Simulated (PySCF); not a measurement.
# C₃H₇NSi₂: core binding energies at several levels of theory, part 2 of 4

PySCF 2.14.0. Atoms count from 0. The steps go on from the part before.

## Step 5: X-ray photoelectron lines: PBE0, X2C

Job settings and geometry (Å):

```
{"job": {"kind": "xps", "xc": "PBE0"}, "charge": 0, "multiplicity": 1}
N     -2.372733     2.381272     0.061646
C     -1.563897     1.548481     0.070136
C     -0.606464     0.485097     0.080536
Si    -1.323540    -1.278798     0.123237
C      0.716249     0.774267     0.061068
Si     2.124157    -0.474809     0.050984
H     -0.521067    -2.099079     1.077105
H     -1.253449    -1.885145    -1.238337
H     -2.739523    -1.198092     0.575610
H      0.997204     1.837032     0.045963
H      2.544728    -0.783812     1.451002
H      1.686469    -1.733383    -0.622136
H      3.274774     0.121349    -0.687261
```

Level: delta-SCF UKS PBE0, pcX-2 on the ionised atom, pcseg-1 elsewhere, spin-free X2C.

Output:

```text
ground state, core basis on atom 0 (N), 158 functions
  cycle   1  E = -752.85727700  |g| = 4.09e-01
  cycle   2  E = -752.70737684  |g| = 9.19e-01
  cycle   3  E = -752.89872391  |g| = 7.78e-02
  cycle   4  E = -752.90005523  |g| = 3.71e-02
  cycle   5  E = -752.90042857  |g| = 8.79e-03
  cycle   6  E = -752.90044713  |g| = 3.39e-03
  cycle   7  E = -752.90044965  |g| = 1.17e-03
  cycle   8  E = -752.90044951  |g| = 1.42e-04
  E(ground) = -752.90027346 Eh
hole in N 1s of atom 0
  cycle   1  E = -737.33037193  |g| = 1.85e+00
  cycle   2  E = -735.95165378  |g| = 2.32e+00
  cycle   3  E = -737.86432723  |g| = 5.62e-01
  cycle   4  E = -737.94904464  |g| = 3.94e-01
  cycle   5  E = -738.03743140  |g| = 1.22e-01
  cycle   6  E = -738.04340144  |g| = 4.08e-02
  cycle   7  E = -738.04425327  |g| = 1.29e-02
  cycle   8  E = -738.04438568  |g| = 3.59e-03
  cycle   9  E = -738.04441501  |g| = 2.31e-03
  cycle  10  E = -738.04442916  |g| = 1.18e-03
  cycle  11  E = -738.04443027  |g| = 4.60e-04
  E(ion) = -738.04429051 Eh   <S^2> = 0.7858   hole on atom = 1.000   binding energy = 404.252 eV
ground state, core basis on atom 1 (C), 158 functions
  cycle   1  E = -752.89292185  |g| = 6.98e-02
  cycle   2  E = -752.89130162  |g| = 9.50e-02
  cycle   3  E = -752.89292750  |g| = 3.86e-02
  cycle   4  E = -752.89325347  |g| = 3.57e-03
  cycle   5  E = -752.89325670  |g| = 4.94e-04
  E(ground) = -752.89313617 Eh
hole in C 1s of atom 1
  cycle   1  E = -741.62651489  |g| = 1.51e+00
  cycle   2  E = -737.45813476  |g| = 2.78e+00
  cycle   3  E = -741.65993151  |g| = 8.46e-01
  cycle   4  E = -741.85671732  |g| = 8.42e-01
  cycle   5  E = -742.15886939  |g| = 1.54e-01
  cycle   6  E = -742.16621503  |g| = 1.11e-01
  cycle   7  E = -742.17238999  |g| = 2.65e-02
  cycle   8  E = -742.17281794  |g| = 1.06e-02
  cycle   9  E = -742.17294015  |g| = 5.16e-03
  cycle  10  E = -742.17303572  |g| = 3.10e-03
  cycle  11  E = -742.17309420  |g| = 1.59e-03
  cycle  12  E = -742.17310140  |g| = 5.50e-04
  cycle  13  E = -742.17310253  |g| = 3.14e-04
  E(ion) = -742.17296642 Eh   <S^2> = 0.7991   hole on atom = 1.000   binding energy = 291.711 eV
ground state, core basis on atom 2 (C), 158 functions
  cycle   1  E = -752.89059291  |g| = 6.01e-02
  cycle   2  E = -752.89052300  |g| = 2.60e-02
  cycle   3  E = -752.89051799  |g| = 2.64e-02
  cycle   4  E = -752.89068190  |g| = 6.46e-03
  cycle   5  E = -752.89069316  |g| = 9.19e-04
  cycle   6  E = -752.89069334  |g| = 2.70e-04
  E(ground) = -752.89045318 Eh
hole in C 1s of atom 2
  cycle   1  E = -741.60604921  |g| = 1.53e+00
  cycle   2  E = -740.46782699  |g| = 2.08e+00
  cycle   3  E = -742.00780188  |g| = 6.31e-01
  cycle   4  E = -742.06425929  |g| = 5.27e-01
  cycle   5  E = -742.18870632  |g| = 8.13e-02
  cycle   6  E = -742.19170587  |g| = 2.02e-02
  cycle   7  E = -742.19195245  |g| = 8.17e-03
  cycle   8  E = -742.19202607  |g| = 3.36e-03
  cycle   9  E = -742.19206598  |g| = 2.10e-03
  cycle  10  E = -742.19209161  |g| = 9.82e-04
  cycle  11  E = -742.19209379  |g| = 3.37e-04
  E(ion) = -742.19189985 Eh   <S^2> = 0.7875   hole on atom = 1.000   binding energy = 291.122 eV
ground state, core basis on atom 3 (Si), 169 functions
  cycle   1  E = -752.95275750  |g| = 2.09e-01
  cycle   2  E = -752.95272392  |g| = 3.64e-02
  cycle   3  E = -752.95241394  |g| = 4.81e-02
  cycle   4  E = -752.95291942  |g| = 1.55e-02
  cycle   5  E = -752.95296813  |g| = 3.45e-03
  cycle   6  E = -752.95297165  |g| = 7.27e-04
  cycle   7  E = -752.95297185  |g| = 1.20e-04
  E(ground) = -752.95287417 Eh
hole in Si 1s of atom 3
  cycle   1  E = -684.07396821  |g| = 4.38e+00
  cycle   2  E = -684.50768574  |g| = 1.87e+00
  cycle   3  E = -684.94913818  |g| = 6.29e-01
  cycle   4  E = -685.04680887  |g| = 4.79e-01
  cycle   5  E = -685.14474833  |g| = 1.41e-01
  cycle   6  E = -685.15301258  |g| = 5.47e-02
  cycle   7  E = -685.15453797  |g| = 1.07e-02
  cycle   8  E = -685.15459807  |g| = 2.90e-03
  cycle   9  E = -685.15460377  |g| = 6.22e-04
  cycle  10  E = -685.15460446  |g| = 2.30e-04
  E(ion) = -685.15450543 Eh   <S^2> = 0.7520   hole on atom = 1.000   binding energy = 1844.888 eV
hole in Si 2p of atom 3
  cycle   1  E = -748.68369523  |g| = 1.22e+00
  cycle   2  E = -748.72033792  |g| = 9.19e-01
  cycle   3  E = -748.97008777  |g| = 2.96e-01
  cycle   4  E = -749.00162649  |g| = 1.68e-01
  cycle   5  E = -749.01273635  |g| = 5.36e-02
  cycle   6  E = -749.01394907  |g| = 2.37e-02
  cycle   7  E = -749.01424568  |g| = 2.95e-03
  cycle   8  E = -749.01425148  |g| = 8.80e-04
  cycle   9  E = -749.01425238  |g| = 4.46e-04
  E(ion) = -749.01418270 Eh   <S^2> = 0.7530   hole on atom = 1.002   binding energy = 107.177 eV
  2p3/2 = 106.957 eV   2p1/2 = 107.573 eV
ground state, core basis on atom 4 (C), 158 functions
  cycle   1  E = -752.88921248  |g| = 5.92e-02
  cycle   2  E = -752.88908495  |g| = 2.88e-02
  cycle   3  E = -752.88894242  |g| = 3.75e-02
  cycle   4  E = -752.88930286  |g| = 6.76e-03
  cycle   5  E = -752.88931156  |g| = 1.54e-03
  cycle   6  E = -752.88931169  |g| = 2.67e-04
  E(ground) = -752.88903256 Eh
hole in C 1s of atom 4
  cycle   1  E = -741.62061754  |g| = 1.52e+00
  cycle   2  E = -740.60454357  |g| = 1.98e+00
  cycle   3  E = -742.05502683  |g| = 5.70e-01
  cycle   4  E = -742.08125768  |g| = 5.32e-01
  cycle   5  E = -742.21011164  |g| = 1.20e-01
  cycle   6  E = -742.21674938  |g| = 1.98e-02
  cycle   7  E = -742.21704320  |g| = 8.47e-03
  cycle   8  E = -742.21711929  |g| = 4.48e-03
  cycle   9  E = -742.21716337  |g| = 2.56e-03
  cycle  10  E = -742.21720445  |g| = 1.27e-03
  cycle  11  E = -742.21720862  |g| = 3.88e-04
  E(ion) = -742.21697048 Eh   <S^2> = 0.7978   hole on atom = 1.000   binding energy = 290.402 eV
ground state, core basis on atom 5 (Si), 169 functions
  cycle   1  E = -752.95296142  |g| = 2.08e-01
  cycle   2  E = -752.95296846  |g| = 3.09e-02
  cycle   3  E = -752.95281688  |g| = 3.49e-02
  cycle   4  E = -752.95309423  |g| = 1.14e-02
  cycle   5  E = -752.95312634  |g| = 2.68e-03
  cycle   6  E = -752.95312716  |g| = 6.60e-04
  cycle   7  E = -752.95312754  |g| = 1.12e-04
  E(ground) = -752.95291775 Eh
hole in Si 1s of atom 5
  cycle   1  E = -684.07655563  |g| = 4.38e+00
  cycle   2  E = -684.48926079  |g| = 1.88e+00
  cycle   3  E = -684.94235625  |g| = 6.11e-01
  cycle   4  E = -685.06130419  |g| = 4.18e-01
  cycle   5  E = -685.14641943  |g| = 1.48e-01
  cycle   6  E = -685.15508186  |g| = 6.64e-02
  cycle   7  E = -685.15708930  |g| = 1.43e-02
  cycle   8  E = -685.15718640  |g| = 3.79e-03
  cycle   9  E = -685.15719494  |g| = 7.31e-04
  cycle  10  E = -685.15719508  |g| = 2.84e-04
  E(ion) = -685.15696896 Eh   <S^2> = 0.7519   hole on atom = 1.000   binding energy = 1844.822 eV
hole in Si 2p of atom 5
  cycle   1  E = -748.68630602  |g| = 1.22e+00
  cycle   2  E = -748.70519968  |g| = 9.24e-01
  cycle   3  E = -748.96906014  |g| = 2.86e-01
  cycle   4  E = -749.00522135  |g| = 1.55e-01
  cycle   5  E = -749.01535155  |g| = 5.99e-02
  cycle   6  E = -749.01676225  |g| = 2.86e-02
  cycle   7  E = -749.01714712  |g| = 3.84e-03
  cycle   8  E = -749.01715643  |g| = 1.02e-03
  cycle   9  E = -749.01715727  |g| = 5.01e-04
  cycle  10  E = -749.01715777  |g| = 1.80e-04
  E(ion) = -749.01691962 Eh   <S^2> = 0.7529   hole on atom = 1.002   binding energy = 107.104 eV
  2p3/2 = 106.893 eV   2p1/2 = 107.509 eV
```

Run time: 1.9 min. Hardware: 1 thread of Intel Xeon Platinum 8259CL at 2.50GHz, shared host; peak memory 0.79 GiB.

The holes in one table. −ε is the ground-state orbital energy:

```tsv
hole	stands for	environment	ΔSCF (eV; 2p as the shell's mean)	−ε (eV)	⟨S²⟩
N1s on N0	N0	nitrile nitrogen	404.25	391.8	0.786
C1s on C1	C1	nitrile carbon	291.71	279.6	0.799
C1s on C2	C2	fully substituted alkene carbon	291.12	280.1	0.788
Si1s on Si3	Si3	silicon bonded to C, 3 H	1844.89	1807.3	0.752
Si2p on Si3	Si3	silicon bonded to C, 3 H	107.16	100.2	0.753
C1s on C4	C4	alkene CH	290.40	279.7	0.798
Si1s on Si5	Si5	silicon bonded to C, 3 H	1844.82	1807.2	0.752
Si2p on Si5	Si5	silicon bonded to C, 3 H	107.10	100.1	0.753
```

With the spin-orbit splitting: Si3 2p3/2 106.96, 2p1/2 107.57 eV; Si5 2p3/2 106.89, 2p1/2 107.51 eV. The table gives each 2p level as the mean over the whole 2p shell (two parts 2p3/2, one part 2p1/2), which differs a little from the single hole in the log.

## Step 6: Core holes by ΔSCF: PBE, X2C

Same as in step 5 but for these lines:

```diff
@@ -1,2 +1,2 @@
-{"job": {"kind": "xps", "xc": "PBE0"}, "charge": 0, "multiplicity": 1}
+{"job": {"kind": "xps", "xc": "PBE"}, "charge": 0, "multiplicity": 1}
 N     -2.372733     2.381272     0.061646
```

Level: delta-SCF UKS PBE, pcX-2 on the ionised atom, pcseg-1 elsewhere, spin-free X2C.

Output:

```text
ground state, core basis on atom 0 (N), 158 functions
  cycle   1  E = -752.78994089  |g| = 4.47e-01
  cycle   2  E = -752.52878363  |g| = 1.13e+00
  cycle   3  E = -752.82117957  |g| = 2.83e-01
  cycle   4  E = -752.83989114  |g| = 6.96e-02
  cycle   5  E = -752.84083181  |g| = 4.26e-02
  cycle   6  E = -752.84134936  |g| = 1.29e-02
  cycle   7  E = -752.84139259  |g| = 3.21e-03
  cycle   8  E = -752.84139688  |g| = 7.49e-04
  cycle   9  E = -752.84139658  |g| = 1.40e-04
  E(ground) = -752.84111742 Eh
hole in N 1s of atom 0
  cycle   1  E = -737.28709998  |g| = 1.87e+00
  cycle   2  E = -732.79084222  |g| = 2.98e+00
  cycle   3  E = -737.25994537  |g| = 9.82e-01
  cycle   4  E = -737.60950601  |g| = 9.24e-01
  cycle   5  E = -737.95316929  |g| = 3.03e-01
  cycle   6  E = -737.99759042  |g| = 8.55e-02
  cycle   7  E = -738.00079344  |g| = 4.70e-02
  cycle   8  E = -738.00187085  |g| = 1.11e-02
  cycle   9  E = -738.00192933  |g| = 5.36e-03
  cycle  10  E = -738.00194625  |g| = 1.27e-03
  cycle  11  E = -738.00194673  |g| = 4.06e-04
  E(ion) = -738.00171736 Eh   <S^2> = 0.7731   hole on atom = 1.000   binding energy = 403.801 eV
ground state, core basis on atom 1 (C), 158 functions
  cycle   1  E = -752.83350387  |g| = 8.65e-02
  cycle   2  E = -752.82768867  |g| = 1.69e-01
  cycle   3  E = -752.83300663  |g| = 6.60e-02
  cycle   4  E = -752.83392037  |g| = 1.67e-02
  cycle   5  E = -752.83400230  |g| = 4.74e-03
  cycle   6  E = -752.83400679  |g| = 6.11e-04
  cycle   7  E = -752.83400557  |g| = 2.67e-04
  E(ground) = -752.83380224 Eh
hole in C 1s of atom 1
  cycle   1  E = -741.58364437  |g| = 1.52e+00
  cycle   2  E = -734.48773579  |g| = 3.16e+00
  cycle   3  E = -736.80339660  |g| = 1.91e+00
  cycle   4  E = -741.26593650  |g| = 1.29e+00
  cycle   5  E = -742.03342319  |g| = 3.64e-01
  cycle   6  E = -742.03522419  |g| = 4.18e-01
  cycle   7  E = -742.13015803  |g| = 9.96e-02
  cycle   8  E = -742.13437913  |g| = 3.94e-02
  cycle   9  E = -742.13466895  |g| = 3.10e-02
  cycle  10  E = -742.13521544  |g| = 8.05e-03
  cycle  11  E = -742.13524743  |g| = 3.48e-03
  cycle  12  E = -742.13525630  |g| = 7.54e-04
  cycle  13  E = -742.13525654  |g| = 2.10e-04
  E(ion) = -742.13503350 Eh   <S^2> = 0.7736   hole on atom = 1.000   binding energy = 291.128 eV
ground state, core basis on atom 2 (C), 158 functions
  cycle   1  E = -752.83102277  |g| = 7.45e-02
  cycle   2  E = -752.83051124  |g| = 4.90e-02
  cycle   3  E = -752.82998242  |g| = 6.52e-02
  cycle   4  E = -752.83107665  |g| = 1.72e-02
  cycle   5  E = -752.83116132  |g| = 1.26e-03
  cycle   6  E = -752.83116267  |g| = 1.01e-03
  cycle   7  E = -752.83116270  |g| = 8.91e-05
  E(ground) = -752.83079890 Eh
hole in C 1s of atom 2
  cycle   1  E = -741.56193442  |g| = 1.54e+00
  cycle   2  E = -738.42101359  |g| = 2.94e+00
  cycle   3  E = -741.60375068  |g| = 1.03e+00
  cycle   4  E = -741.66194536  |g| = 9.44e-01
  cycle   5  E = -742.11280894  |g| = 2.19e-01
  cycle   6  E = -742.14428117  |g| = 7.99e-02
  cycle   7  E = -742.14742599  |g| = 4.62e-02
  cycle   8  E = -742.14861740  |g| = 1.03e-02
  cycle   9  E = -742.14867768  |g| = 2.41e-03
  cycle  10  E = -742.14868313  |g| = 8.47e-04
  cycle  11  E = -742.14868301  |g| = 4.02e-04
  E(ion) = -742.14839656 Eh   <S^2> = 0.7728   hole on atom = 1.000   binding energy = 290.683 eV
ground state, core basis on atom 3 (Si), 169 functions
  cycle   1  E = -752.89436132  |g| = 2.67e-01
  cycle   2  E = -752.89412459  |g| = 5.49e-02
  cycle   3  E = -752.89264012  |g| = 8.86e-02
  cycle   4  E = -752.89434600  |g| = 3.53e-02
  cycle   5  E = -752.89463340  |g| = 8.46e-03
  cycle   6  E = -752.89464504  |g| = 3.48e-03
  cycle   7  E = -752.89464887  |g| = 6.08e-04
  cycle   8  E = -752.89464862  |g| = 1.13e-04
  E(ground) = -752.89450358 Eh
hole in Si 1s of atom 3
  cycle   1  E = -684.04926336  |g| = 4.42e+00
  cycle   2  E = -683.41351926  |g| = 2.54e+00
  cycle   3  E = -683.78599402  |g| = 1.49e+00
  cycle   4  E = -684.60131902  |g| = 1.06e+00
  cycle   5  E = -685.00922875  |g| = 5.03e-01
  cycle   6  E = -685.07886966  |g| = 3.29e-01
  cycle   7  E = -685.13608423  |g| = 7.24e-02
  cycle   8  E = -685.13899303  |g| = 2.35e-02
  cycle   9  E = -685.13937206  |g| = 5.67e-03
  cycle  10  E = -685.13938920  |g| = 1.78e-03
  cycle  11  E = -685.13939096  |g| = 2.93e-04
  E(ion) = -685.13923948 Eh   <S^2> = 0.7515   hole on atom = 1.000   binding energy = 1843.715 eV
hole in Si 2p of atom 3
  cycle   1  E = -748.63483520  |g| = 1.23e+00
  cycle   2  E = -748.13729932  |g| = 1.38e+00
  cycle   3  E = -748.74294495  |g| = 6.49e-01
  cycle   4  E = -748.90250926  |g| = 3.80e-01
  cycle   5  E = -748.95443755  |g| = 1.61e-01
  cycle   6  E = -748.96094590  |g| = 1.18e-01
  cycle   7  E = -748.96866733  |g| = 1.35e-02
  cycle   8  E = -748.96879282  |g| = 3.76e-03
  cycle   9  E = -748.96879983  |g| = 1.79e-03
  cycle  10  E = -748.96880187  |g| = 2.93e-04
  E(ion) = -748.96868904 Eh   <S^2> = 0.7519   hole on atom = 1.002   binding energy = 106.827 eV
  2p3/2 = 106.601 eV   2p1/2 = 107.224 eV
ground state, core basis on atom 4 (C), 158 functions
  cycle   1  E = -752.82986235  |g| = 7.48e-02
  cycle   2  E = -752.82897100  |g| = 6.16e-02
  cycle   3  E = -752.82791568  |g| = 8.82e-02
  cycle   4  E = -752.82995318  |g| = 2.15e-02
  cycle   5  E = -752.83004678  |g| = 7.02e-03
  cycle   6  E = -752.83005894  |g| = 1.18e-03
  cycle   7  E = -752.83006067  |g| = 1.92e-04
  E(ground) = -752.82963124 Eh
hole in C 1s of atom 4
  cycle   1  E = -741.57811889  |g| = 1.53e+00
  cycle   2  E = -739.51313939  |g| = 2.49e+00
  cycle   3  E = -741.78493522  |g| = 8.78e-01
  cycle   4  E = -741.78449221  |g| = 8.79e-01
  cycle   5  E = -742.14852080  |g| = 2.31e-01
  cycle   6  E = -742.17283146  |g| = 5.40e-02
  cycle   7  E = -742.17465790  |g| = 1.23e-02
  cycle   8  E = -742.17476002  |g| = 2.66e-03
  cycle   9  E = -742.17476685  |g| = 1.12e-03
  cycle  10  E = -742.17476725  |g| = 8.39e-04
  cycle  11  E = -742.17476843  |g| = 4.54e-04
  E(ion) = -742.17441516 Eh   <S^2> = 0.7778   hole on atom = 1.000   binding energy = 289.943 eV
ground state, core basis on atom 5 (Si), 169 functions
  cycle   1  E = -752.89469714  |g| = 2.67e-01
  cycle   2  E = -752.89461023  |g| = 4.68e-02
  cycle   3  E = -752.89383571  |g| = 6.48e-02
  cycle   4  E = -752.89457603  |g| = 3.52e-02
  cycle   5  E = -752.89490812  |g| = 8.63e-03
  cycle   6  E = -752.89492460  |g| = 2.83e-03
  cycle   7  E = -752.89492568  |g| = 5.42e-04
  cycle   8  E = -752.89492536  |g| = 1.05e-04
  E(ground) = -752.89460178 Eh
hole in Si 1s of atom 5
  cycle   1  E = -684.05249064  |g| = 4.42e+00
  cycle   2  E = -676.64685650  |g| = 4.04e+00
  cycle   3  E = -655.08045672  |g| = 5.04e+00
  cycle   4  E = -684.45607729  |g| = 1.15e+00
  cycle   5  E = -680.97699979  |g| = 2.17e+00
  cycle   6  E = -684.61844833  |g| = 9.23e-01
  cycle   7  E = -684.97240868  |g| = 5.53e-01
  cycle   8  E = -685.04908063  |g| = 4.14e-01
  cycle   9  E = -685.11737076  |g| = 2.26e-01
  cycle  10  E = -685.13454001  |g| = 1.24e-01
  cycle  11  E = -685.14193316  |g| = 3.28e-02
  cycle  12  E = -685.14253976  |g| = 5.19e-03
  cycle  13  E = -685.14255673  |g| = 1.09e-03
  cycle  14  E = -685.14255787  |g| = 5.68e-04
  cycle  15  E = -685.14255808  |g| = 9.41e-05
  E(ion) = -685.14222355 Eh   <S^2> = 0.7515   hole on atom = 1.000   binding energy = 1843.636 eV
hole in Si 2p of atom 5
  cycle   1  E = -748.63825973  |g| = 1.23e+00
  cycle   2  E = -746.96429921  |g| = 2.01e+00
  cycle   3  E = -748.32226766  |g| = 1.06e+00
  cycle   4  E = -748.83847562  |g| = 5.31e-01
  cycle   5  E = -748.92267242  |g| = 3.00e-01
  cycle   6  E = -748.95954664  |g| = 1.59e-01
  cycle   7  E = -748.97181073  |g| = 3.22e-02
  cycle   8  E = -748.97239839  |g| = 7.43e-03
  cycle   9  E = -748.97243474  |g| = 2.23e-03
  cycle  10  E = -748.97243647  |g| = 7.86e-04
  cycle  11  E = -748.97243693  |g| = 1.49e-04
  E(ion) = -748.97208719 Eh   <S^2> = 0.7518   hole on atom = 1.002   binding energy = 106.737 eV
  2p3/2 = 106.524 eV   2p1/2 = 107.147 eV
```

Wall time 61 s (1 thread of Intel Xeon Platinum 8259CL at 2.50GHz, shared host); peak memory 0.64 GiB.

Binding energies by hole, beside the orbital energy of the ground state; the difference holds orbital relaxation and, for a density functional, its self-interaction error:

```tsv
hole	stands for	environment	ΔSCF (eV; 2p as the shell's mean)	−ε (eV)	⟨S²⟩
N1s on N0	N0	nitrile nitrogen	403.80	380.8	0.773
C1s on C1	C1	nitrile carbon	291.13	270.2	0.774
C1s on C2	C2	fully substituted alkene carbon	290.68	270.8	0.773
Si1s on Si3	Si3	silicon bonded to C, 3 H	1843.71	1784.1	0.751
Si2p on Si3	Si3	silicon bonded to C, 3 H	106.81	94.7	0.752
C1s on C4	C4	alkene CH	289.94	270.3	0.778
Si1s on Si5	Si5	silicon bonded to C, 3 H	1843.64	1784.0	0.751
Si2p on Si5	Si5	silicon bonded to C, 3 H	106.73	94.6	0.752
```

With the spin-orbit splitting: Si3 2p3/2 106.60, 2p1/2 107.22 eV; Si5 2p3/2 106.52, 2p1/2 107.15 eV. The table gives each 2p level as the mean over the whole 2p shell (two parts 2p3/2, one part 2p1/2), which differs a little from the single hole in the log.

[end of part 2 of 4]
